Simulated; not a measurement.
# Li5C: one candidate of a structure search, part 2 of 2

Aim: relax a trial structure of Li5C and see where it ends.

DFT PBE, scalar-relativistic, plane waves, PAW.

**5. Spin check on a coarse mesh**

Contents of input.yaml:

```yaml
crystal:
  lattice:
    - [5.8893419165, 0.0, 0.0]
    - [-2.9446709583, 5.1003197113, 0.0]
    - [0.0, 0.0, 5.4431002282]
  atoms:
    - { symbol: Li, position: [0.0, 0.0, 0.5] }
    - { symbol: Li, position: [0.5158086806, 0.4841913194, 0.0] }
    - { symbol: Li, position: [0.5158086806, 0.0316173611, 0.0] }
    - { symbol: Li, position: [0.9683826389, 0.4841913194, 0.0] }
    - { symbol: Li, position: [0.0, 0.0, 0.0] }
    - { symbol: C, position: [0.3333333333, 0.6666666667, 0.0], spin: 1.0 }
basis:
  ecutwfc: 420
kpoints:
  mp_grid: { grid: [3, 3, 4] }
hamiltonian:
  xc: pbe
scf:
  occupations: { method: gaussian, width: 0.1 }
  lower_state_search: "off"
output:
  forces: true
  stress: true
  eigenvalues: true
  populations: true
magnetization:
  spin_polarized: true
```

Started as:

```console
> dft run input.yaml --threads 1 --pin off --max-ram 2048MiB --backend cpu --events-out ev --progress --plain --runs-dir out
```

The program printed, cut to the lines that bear on the results:

```text
[...]
SCF converged after 19 iterations
Magnetization: 0.9970 μB (9.9985 up, 9.0015 down)
Absolute magnetization: 1.6536 μB (∫|ρ↑−ρ↓|, with the PAW one-centre terms)
Spin contamination: 0.1796 ħ² per cell (⟨S²⟩ above its minimum at these occupations)
[...]
--- Löwdin populations: 6 sites ---
  site symbol       q [e]    m [muB]
     0     Li      2.6140    -0.2265
     1     Li      2.5857     0.1015
     2     Li      2.5857     0.1015
     3     Li      2.5857     0.1015
     4     Li      2.7297    -0.1074
     5      C      5.3781     1.0182
  spilling = 0.027421 (of n_electrons = 19.000000)
```

Run time: 11 s. Hardware: 1 thread of Arm Neoverse V1, shared host; peak memory 0.34 GiB.

By site:

```
atom  moment in the atom's sphere (μB)  Löwdin electrons
 Li1                             -0.06              2.61
 Li2                              0.02              2.59
 Li3                              0.02              2.59
 Li4                              0.02              2.59
 Li5                             -0.05              2.73
  C6                              0.46              5.38
```

The Löwdin counts miss 0.52 of the 19 electrons, which the atomic orbitals do not span, so they are no charges.

The same cell is solved with trial moments on C. The largest site moment that stays is 0.46 μB and the cell's total 1.00 μB. The workflow keeps spin only above 0.25 μB on a site, so spin is kept from here on.

**6. Relaxation on the finer mesh**

The end of the coarse run is made exact in the group found at a tolerance of 0.06 Å and reduced to its primitive cell.

Changes to input.yaml since step 5:

```diff
@@ -11,3 +11,3 @@
     - { symbol: Li, position: [0.0, 0.0, 0.0] }
-    - { symbol: C, position: [0.3333333333, 0.6666666667, 0.0], spin: 1.0 }
+    - { symbol: C, position: [0.3333333333, 0.6666666667, 0.0], spin: 0.5 }
 basis:
@@ -15,3 +15,3 @@
 kpoints:
-  mp_grid: { grid: [3, 3, 4] }
+  mp_grid: { grid: [6, 6, 8] }
 hamiltonian:
@@ -20,3 +20,2 @@
   occupations: { method: gaussian, width: 0.1 }
-  lower_state_search: "off"
 output:
@@ -28 +27,6 @@
   spin_polarized: true
+relax:
+  adjacent_minimum: "off"
+  f_tol: 0.01
+  max_steps: 80
+  cell: { stress_tol: 0.05 }
```

Started as:

```console
> dft run input.yaml --threads 1 --pin off --max-ram 2048MiB --backend cpu --events-out ev --progress --plain --runs-dir out
```

The program printed:

```text
Warning: RAYON_NUM_THREADS=1 ignored (pool sized by the plan → 1); use --threads N
[... 9 set-up lines as earlier in the session ...]
Crystal: 6 atoms, lattice volume = 163.497 Å³
Basis set: ecut = 420 eV, 3199 PW (Γ), exchange–correlation on 80×80×80 points (8 copies of the dense FFT grid, shifted against one another)
Bands: 16, of which v1, the nominal top of the filled ones, is band 10 counted from 1 (9 counted from 0)
[... 1 set-up line as earlier in the session ...]
Space group: P-6m2 (ITA 187), of the structure as read, at distance tolerance 5.5e-5 Å
Magnetic group: BNS 187.209 (UNI 1439), of the structure as read, at distance tolerance 5.5e-5 Å
k-points: 35 of 288 (time reversal used)
[... 5 set-up lines as earlier in the session ...]
Initial density: superposition of atomic densities (chi_scale 0.1, normalization cell, long waves kept (reshape's long-wave potential 0.09 eV rms))
Starting moments: Σ|m| = 0.5 μB on 1 of 6 sites
[... 2 set-up lines as earlier in the session ...]
SCF iter   1: F=—  HF=-1270.791810 eV  |F-HF|=—  |Δ(HF+E_count)|=         —  Δρ=3.19e-2 (↑2.45e-2 ↓3.19e-2)  dr2=1.64e1  dr2_m=2.48e-2  M=0.126 μB ∫|m|=0.294 μB  β_m=0.30  ethr=3.10e-3  ⟨swp⟩=5.4  Hψ=5795  notcnv=0
preconditioner: auto → Kerker (q_TF=auto, 1.906 Å⁻¹)  [metal: Δε(μ)=0.012 eV  Ē_g=4.120 eV  σ=0.100 eV  W_gap=0.07  n_scr=20 (ndim 8)  ℏωp=7.7 eV  f_vac=0.000  D(μ)=2.72/eV (n_scr^D=20)]
spin=Collinear: Kerker preconditioning applied to the charge; magnetization (m = ρ↑ − ρ↓) channel mixes plain (no charge-response kernel on spin).
SCF iter   2: F=—  HF=-1269.117613 eV  |F-HF|=—  |Δ(HF+E_count)|=    1.67e0  Δρ=1.30e-2 (↑1.24e-2 ↓1.30e-2)  dr2=1.91e0  dr2_m=4.33e-3  M=0.389 μB ∫|m|=0.499 μB  β_m=0.30  ethr=3.10e-3  ⟨swp⟩=2.0  Hψ=2324  notcnv=0  defer=113
SCF iter   3: F=—  HF=-1268.918359 eV  |F-HF|=—  |Δ(HF+E_count)|=   1.99e-1  Δρ=8.86e-3 (↑7.11e-3 ↓8.86e-3)  dr2=1.21e0  dr2_m=7.56e-3  M=0.461 μB ∫|m|=0.583 μB  β_m=1.00  ethr=3.10e-3  ⟨swp⟩=1.9  Hψ=1164  notcnv=0  defer=117
SCF iter   4: F=—  HF=-1268.579656 eV  |F-HF|=—  |Δ(HF+E_count)|=   3.39e-1  Δρ=5.43e-3 (↑5.43e-3 ↓4.50e-3)  dr2=1.93e-1  dr2_m=6.87e-3  M=0.554 μB ∫|m|=0.752 μB  β_m=1.00  ethr=3.10e-3  ⟨swp⟩=2.0  Hψ=1675  notcnv=0  defer=117
SCF iter   5: F=—  HF=-1268.584113 eV  |F-HF|=—  |Δ(HF+E_count)|=   4.46e-3  Δρ=3.80e-3 (↑3.80e-3 ↓1.45e-3)  dr2=1.29e-1  dr2_m=4.65e-3  M=0.644 μB ∫|m|=0.904 μB  β_m=1.00  ethr=1.02e-3  ⟨swp⟩=1.9  Hψ=1721  notcnv=0  defer=114
SCF iter   6: F=—  HF=-1268.571516 eV  |F-HF|=—  |Δ(HF+E_count)|=   1.26e-2  Δρ=2.15e-3 (↑1.91e-3 ↓2.15e-3)  dr2=3.65e-2  dr2_m=2.32e-3  M=0.700 μB ∫|m|=1.043 μB  β_m=1.00  ethr=6.80e-4  ⟨swp⟩=2.0  Hψ=1599  notcnv=0  defer=113
SCF iter   7: F=—  HF=-1268.578818 eV  |F-HF|=—  |Δ(HF+E_count)|=   7.30e-3  Δρ=1.59e-3 (↑1.59e-3 ↓1.41e-3)  dr2=9.19e-3  dr2_m=1.45e-3  M=0.794 μB ∫|m|=1.169 μB  β_m=1.00  ethr=1.92e-4  ⟨swp⟩=2.0  Hψ=1567  notcnv=0  defer=114
SCF iter   8: F=—  HF=-1268.584198 eV  |F-HF|=—  |Δ(HF+E_count)|=   5.38e-3  Δρ=1.29e-3 (↑6.70e-4 ↓1.29e-3)  dr2=8.68e-3  dr2_m=9.73e-4  M=0.853 μB ∫|m|=1.282 μB  β_m=1.00  ethr=4.84e-5  ⟨swp⟩=2.0  Hψ=1438  notcnv=0  defer=114
SCF iter   9: F=—  HF=-1268.588386 eV  |F-HF|=—  |Δ(HF+E_count)|=   4.19e-3  Δρ=7.90e-4 (↑7.19e-4 ↓7.90e-4)  dr2=1.48e-3  dr2_m=7.09e-4  M=0.905 μB ∫|m|=1.372 μB  β_m=0.30  ethr=4.57e-5  ⟨swp⟩=1.8  Hψ=1332  notcnv=0  defer=118
Mixer restart at iter 9: flushing history
spin-set hold released at iteration 9 (site moments contracting): the magnetisation degrees of freedom join the quasi-Newton model from the next iteration; the mixer history was flushed
SCF iter  10: F=—  HF=-1268.589792 eV  |F-HF|=—  |Δ(HF+E_count)|=   1.41e-3  Δρ=7.57e-4 (↑7.57e-4 ↓6.07e-4)  dr2=7.48e-4  dr2_m=6.26e-4  M=0.916 μB ∫|m|=1.394 μB  β_m=0.65  ethr=7.79e-6  ⟨swp⟩=1.6  Hψ=1147  notcnv=0  defer=118
SCF iter  11: F=—  HF=-1268.593043 eV  |F-HF|=—  |Δ(HF+E_count)|=   3.25e-3  Δρ=6.41e-4 (↑4.20e-4 ↓6.41e-4)  dr2=1.35e-3  dr2_m=3.34e-4  M=0.948 μB ∫|m|=1.462 μB  β_m=0.70  ethr=3.94e-6  ⟨swp⟩=2.0  Hψ=1330  notcnv=0  defer=118
SCF iter  12: F=—  HF=-1268.595238 eV  |F-HF|=—  |Δ(HF+E_count)|=   2.20e-3  Δρ=1.97e-4 (↑1.97e-4 ↓1.77e-4)  dr2=7.22e-5  dr2_m=4.73e-5  M=0.974 μB ∫|m|=1.544 μB  β_m=0.89  ethr=3.94e-6  ⟨swp⟩=2.2  Hψ=1443  notcnv=0  defer=118
SCF iter  13: F=—  HF=-1268.595665 eV  |F-HF|=—  |Δ(HF+E_count)|=   4.27e-4  Δρ=7.79e-5 (↑6.03e-5 ↓7.79e-5)  dr2=2.53e-5  dr2_m=5.92e-6  M=0.981 μB ∫|m|=1.581 μB  β_m=0.95  ethr=3.80e-7  ⟨swp⟩=2.5  Hψ=1608  notcnv=0  defer=121
SCF iter  14: F=—  HF=-1268.595699 eV  |F-HF|=—  |Δ(HF+E_count)|=   3.37e-5  Δρ=3.25e-5 (↑3.25e-5 ↓2.34e-5)  dr2=4.36e-6  dr2_m=9.87e-7  M=0.984 μB ∫|m|=1.605 μB  β_m=0.97  ethr=1.33e-7  ⟨swp⟩=2.4  Hψ=1547  notcnv=0  defer=121
SCF iter  15: F=—  HF=-1268.595712 eV  |F-HF|=—  |Δ(HF+E_count)|=   1.32e-5  Δρ=1.51e-5 (↑6.87e-6 ↓1.51e-5)  dr2=1.13e-6  dr2_m=1.36e-7  M=0.983 μB ∫|m|=1.601 μB  β_m=0.99  ethr=2.29e-8  ⟨swp⟩=2.5  Hψ=1465  notcnv=0  defer=120
SCF iter  16: F=—  HF=-1268.595713 eV  |F-HF|=—  |Δ(HF+E_count)|=   5.02e-7  Δρ=5.52e-6 (↑4.13e-6 ↓5.52e-6)  dr2=1.03e-7  dr2_m=2.95e-8  M=0.983 μB ∫|m|=1.601 μB  β_m=0.99  ethr=5.94e-9  ⟨swp⟩=2.0  Hψ=1248  notcnv=0  defer=120
SCF iter  17: F=—  HF=-1268.595713 eV  |F-HF|=—  |Δ(HF+E_count)|=   4.69e-7  Δρ=1.27e-6 (↑1.14e-6 ↓1.27e-6)  dr2=9.68e-9  dr2_m=1.55e-9  M=0.983 μB ∫|m|=1.600 μB  β_m=1.00  ethr=5.26e-10  ⟨swp⟩=9.8  Hψ=5374  notcnv=0
iter 18 did not close the SCF: its close was put off until two iterations running show no level that it waits for move by more than its bar (scf_convergence_deferred on its scf_iter line)
SCF iter  18: F=-1268.595713 eV  HF=-1268.595713 eV  |F-HF|=2.99e-10  |Δ(HF+E_count)|=   1.86e-8  Δρ=7.88e-7 (↑3.55e-7 ↓7.88e-7)  dr2=4.28e-9  dr2_m=3.46e-10  M=0.983 μB ∫|m|=1.600 μB  β_m=1.00  ethr=5.10e-11  ⟨swp⟩=3.1  Hψ=2400  notcnv=0
SCF iter  19: F=-1268.595713 eV  HF=-1268.595713 eV  |F-HF|=7.02e-10  |Δ(HF+E_count)|=  5.09e-10  Δρ=4.46e-7 (↑4.46e-7 ↓2.72e-7)  dr2=4.36e-10  dr2_m=1.72e-10  M=0.983 μB ∫|m|=1.600 μB  ethr=2.25e-11  ⟨swp⟩=1.0  Hψ=2698  notcnv=0
SCF 1 converged in 19 iterations: F = -1268.595713 eV  dr2 = 4.36e-10
relax step   1: F+E_penalty+E_count = -1268.59571302 eV  Δ(F+E_penalty+E_count) = +0.000e0 eV  max|allowed force component| = 5.989e-2 eV/Å  Δτ_max = 0.0000 Å  P = +0.283 GPa  Ω = 163.497 Å³  (19 SCF iters, dr2 threshold 1.00e-7 eV, accepted)
[... 17 lines left out ...]
relax step   2: F+E_penalty+E_count = -1268.59776907 eV  Δ(F+E_penalty+E_count) = -2.056e-3 eV  max|allowed force component| = 5.289e-2 eV/Å  Δτ_max = 0.0032 Å  P = +0.174 GPa  Ω = 165.288 Å³  energy of the carried Pulay correction = -3.310e-4 eV  (7 SCF iters, dr2 threshold 3.58e-7 eV, accepted)
[... 15 lines left out ...]
relax step   3: F+E_penalty+E_count = -1268.59756048 eV  Δ(F+E_penalty+E_count) = +2.086e-4 eV  max|allowed force component| = 9.203e-2 eV/Å  Δτ_max = 0.0101 Å  P = -0.053 GPa  Ω = 167.481 Å³  energy of the carried Pulay correction = -7.316e-4 eV  (8 SCF iters, dr2 threshold 1.75e-7 eV, accepted)
[... 12 lines left out ...]
relax step   4: F+E_penalty+E_count = -1268.59874019 eV  Δ(F+E_penalty+E_count) = -1.180e-3 eV  max|allowed force component| = 2.533e-4 eV/Å  Δτ_max = 0.0100 Å  P = -0.003 GPa  Ω = 167.924 Å³  energy of the carried Pulay correction = -8.117e-4 eV  (6 SCF iters, dr2 threshold 5.29e-7 eV, accepted)
[... 14 lines left out ...]
relax step   5: F+E_penalty+E_count = -1268.59967752 eV  Δ(F+E_penalty+E_count) = -9.373e-4 eV  max|allowed force component| = 2.761e-4 eV/Å  Δτ_max = 0.0000 Å  P = +0.005 GPa  Ω = 167.924 Å³  stress off target by 2.98e-2 GPa  SCF on the basis re-selected at this cell (its energy is not comparable with the rows above)  (9 SCF iters)
basis re-selected at this cell: Δ(F+E_penalty+E_count) = -9.373e-4 eV, ΔP = +0.008 GPa vs the last step (what re-selecting the basis moved, of the pressure what is left beyond the Pulay correction that the steps carried, after the strain that the cell walked since its last selection, with what the two solves' SCF thresholds leave and, on support functions, any second-order correction that the steps lacked; it is no measure of the basis error at this ecutwfc). This SCF's stress stands 2.98e-2 GPa from its target on what of the cell is left free (relax.cell.stress_tol is 5.00e-2 GPa) and its largest allowed force component is 2.76e-4 eV/Å (relax.f_tol is 1.00e-2 eV/Å): within both
SCF converged after 9 iterations
Magnetization: 0.9869 μB (9.9934 up, 9.0066 down)
Absolute magnetization: 1.6661 μB (∫|ρ↑−ρ↓|, with the PAW one-centre terms)
Spin contamination: 0.1824 ħ² per cell (⟨S²⟩ above its minimum at these occupations)
Per-site moments (μB) at R_I (Å): [(-0.0586662545452427, 1.129622479161058), (0.02321058593487019, 0.7744079931293193), (0.023210585934870076, 0.7744079931293201), (0.02321058593487, 0.7744079931293202), (-0.052352820093848965, 1.129622479161058), (0.47711843098857826, 0.7744079931293193)]
Free energy (F): -1268.599678 eV
Harris-Foulkes:  -1268.599678 eV  (|F-HF|=2.05e-12)
Internal energy: -1268.592187 eV  (E = F + TS)
E sigma→0 (E₀):  -1268.595932 eV
Entropy (-TS):   -0.007490 eV (-1.248 meV/atom)
Fermi energy:    -0.436091 eV
--- Per-component energies (eV) ---
  E_band       = -496.480293
  E_kinetic    = 186.908475
  E_local      = -1049.406577  (includes V_loc(G=0)·N_el)
  E_nonlocal   = -137.822668
  E_hartree    = 346.102244
  E_xc         = -95.209090
  E_vxc        = -119.958299  (∫ρ·V_xc dr)
  E_paw        = -203.118645  (= ΣΔE_a)
  E_vpaw       = -68.405720  (= ΣTr[D̂ρ^β])
  E_aug_tail   = 0.000062  (compensation charges beyond the density's cutoff)
  E_ewald      = -316.045986
  E_smearing   = -0.007490  (= −TS)
  E_closure    = 0.000000  (closes the sum)
  Σ components = -1268.599678   (vs F -1268.599678, Δ=0.00e0)
--- Forces (eV/Å), atoms counted from 1 ---
  atom   1  Li    -0.00000000    -0.00000000     0.00000000
  atom   2  Li     0.00023910    -0.00013804    -0.00000000
  atom   3  Li    -0.00000000     0.00027608    -0.00000000
  atom   4  Li    -0.00023910    -0.00013804     0.00000000
  atom   5  Li     0.00000000     0.00000000    -0.00000000
  atom   6  C     -0.00000000    -0.00000000     0.00000000
  max |Σ_I F_I| component: 2.16e-16 eV/Å
--- Stress (GPa, compression-positive) ---
       -0.007636       0.000000       0.000000
        0.000000      -0.007636      -0.000000
        0.000000      -0.000000       0.029828
  P = ⅓ Tr σ = 0.0049 GPa (0.049 kbar)
--- Band table (eV; the first three rows and the last of 70) ---
  k-point 0 ↑: bands = ["-48.8622", "-47.6042", "-46.0713", "-46.0489", "-46.0489", "-9.1724", "-2.1983", "-1.4645", "-1.4645", "-1.2782", "1.2529", "1.2529", "1.5026", "1.6015", "3.2971", "4.8501"]
  k-point 1 ↑: bands = ["-48.8622", "-47.6042", "-46.0713", "-46.0489", "-46.0489", "-9.1700", "-2.1776", "-1.4549", "-1.4549", "-1.3203", "1.1910", "1.3038", "1.3038", "1.7908", "3.5494", "4.6441"]
  k-point 2 ↑: bands = ["-48.8621", "-47.6043", "-46.0713", "-46.0489", "-46.0489", "-9.1641", "-2.1253", "-1.4314", "-1.4314", "-1.4173", "0.8244", "1.4476", "1.4476", "1.9395", "3.9079", "4.0814"]
  k-point 34 ↓: bands = ["-48.9252", "-47.6460", "-46.0205", "-46.0058", "-46.0025", "-8.0567", "-1.9148", "-1.1418", "-0.4172", "-0.3484", "0.4013", "0.5510", "0.9433", "1.5444", "2.8897", "4.9946"]
--- Relaxed structure (4 steps of the walk, 4 accepted, 1 SCFs on fresh bases) ---
  F+E_penalty+E_count = -1268.59967752 eV   max|allowed force component| = 2.761e-4 eV/Å   (the final SCF, on the basis selected at the relaxed cell)
  cell:  # Å, volume = 167.9237 Å³
    - [5.9500555060586295, 2.916507004320104e-11, 0.0]
    - [-2.9750277530545723, 5.152899222159665, 0.0]
    - [0.0, 0.0, 5.476957474720281]
  atoms:
    - { symbol: Li, position: [2.4663147019013846e-17, -8.243905187999382e-17, 0.5] }
    - { symbol: Li, position: [0.5154980361221829, 0.4845019638778169, 0.0] }
    - { symbol: Li, position: [0.515498036122183, 0.03099607224436593, 0.0] }
    - { symbol: Li, position: [0.9690039277556339, 0.48450196387781685, 0.0] }
    - { symbol: Li, position: [2.4663147019013846e-17, -8.243905187999382e-17, 0.0] }
    - { symbol: C, position: [0.33333333333333337, 0.6666666666666665, 0.0] }
--- Löwdin populations: 6 sites ---
  site symbol       q [e]    m [muB]
     0     Li      2.6103    -0.2278
     1     Li      2.5956     0.0877
     2     Li      2.5956     0.0877
     3     Li      2.5956     0.0877
     4     Li      2.7337    -0.1142
     5      C      5.3562     1.0579
  spilling = 0.027003 (of n_electrons = 19.000000)
```

Run time: 1.9 min. Hardware: 1 thread of Arm Neoverse V1, shared host; peak memory 0.47 GiB.

The steps of the relaxation:

```csv
step,energy from step 1 (eV/cell),largest force component (eV/Å),pressure (GPa),volume (Å³)
1,0.0000,0.0599,0.28,163.50
2,-0.0021,0.0529,0.17,165.29
3,-0.0018,0.0920,-0.05,167.48
4,-0.0030,0.0003,0.00,167.92
5,-0.0040,0.0003,0.00,167.92
```

Step 1 is the start. Step 5 repeats the geometry before it on a plane-wave basis chosen anew for that cell, so its energy need not be comparable with the rows above.

|  | before | after | change |
| --- | --- | --- | --- |
| a (Å) | 5.889 | 5.950 | +1.0 % |
| b (Å) | 5.889 | 5.950 | +1.0 % |
| c (Å) | 5.443 | 5.477 | +0.6 % |
| volume (Å³/atom) | 27.25 | 27.99 | +2.7 % |
| shortest distance (Å) | 1.861 | 1.877 | +0.9 % |
| space group (0.01 Å) | P-6m2 | P-6m2 | same |

Forces and stress were held to the start's 12 operations: a distortion of lower symmetry was not tested.

By site:

```csv
atom,moment in the atom's sphere (μB),Löwdin electrons
Li1,-0.06,2.61
Li2,0.02,2.60
Li3,0.02,2.60
Li4,0.02,2.60
Li5,-0.05,2.73
C6,0.48,5.36
```

The Löwdin counts miss 0.51 of the 19 electrons, which the atomic orbitals do not span, so they are no charges.

**7. What came out**

The summary covers parts 1 to 2. Changes of volume or cell count from the first structure of part 1.

| quantity | value |
| --- | --- |
| symmetry at the end (tolerance 0.05 Å) | space group P-6m2 (No. 187) |
| conventional cell | a = 5.950 Å, b = 5.950 Å, c = 5.477 Å, α = 90.00°, β = 90.00°, γ = 120.00° |
| volume | 27.99 Å³/atom |
| energy over the elements | +0.96 eV/atom |
| gap on the mesh | none (metal) |
| total moment | 0.99 μB/cell |

The space group P-6m2 (No. 187) is kept, and the volume per atom grows by 100.7 % from the first guess. The formation energy is positive, so the separate elements lie lower. No finished test with a distortion of lower symmetry is shown, so the end may be a saddle point. Other magnetic orders were not searched.
